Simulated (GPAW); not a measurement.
# WS in GPAW: convergence with k mesh

The system is WS.

```
W S
1.0
     3.44485    0.00000    0.00000
     0.00000    3.44485    0.00000
     0.00000    0.00000    3.44485
W S
1 1
Direct
  0.50000 0.50000 0.50000
  0.00000 0.00000 0.00000
```

The cell was built by a generator and needn't be a form met in nature.

* Program: GPAW 26.7.0
* Task: convergence study
* Functional: r2SCAN
* Potentials or basis: GPAW PAW data sets (gpaw-data 1.2.1)
* Cutoff: 600 eV
* Basis: pw
* k mesh: 2 × 2 × 2
* Occupations: fermi-dirac, width 0.05 eV
* Spin: no spin polarisation

These are the settings of the first run; the series varies k mesh, with any setting tied to it.

Hardware: 1 thread of Arm Neoverse V2, on a shared host.

| k mesh | energy less the tightest run, at zero smearing (meV/atom) | pressure (GPa) | SCF cycles | CPU time (s) | peak memory (GiB) |
| --- | --- | --- | --- | --- | --- |
| 2 × 2 × 2 | -70.11 | -34.99 | 11 | 5.8 | 0.28 |
| 3 × 3 × 3 | 191.50 | -37.37 | 14 | 7 | 0.28 |
| 4 × 4 × 4 | -31.29 | -36.61 | 14 | 13 | 0.28 |
| 5 × 5 × 5 | 14.65 | -37.41 | 12 | 11 | 0.28 |
| 6 × 6 × 6 | 2.90 | -38.91 | 13 | 21 | 0.29 |
| 7 × 7 × 7 | -5.78 | -38.05 | 13 | 21 | 0.29 |
| 9 × 9 × 9 | -5.76 | -38.67 | 13 | 33 | 0.3 |
| 10 × 10 × 10 | 0.00 | -38.31 | 13 | 51 | 0.32 |

Not settled before the last step: the energy (to 1 meV/atom), the pressure (to 0.1 GPa). Meshes of other sizes hit other points, so gaps and Fermi surfaces needn't settle smoothly. The tightest run that finished is the yardstick and may itself not be fully converged.

Caveat, for the tightest run too: the pressure on the cell as given is tens of GPa; the PAW data sets were made with another functional, which shifts forces and pressure a little. Spin-orbit coupling is left out, which matters for the levels of W.
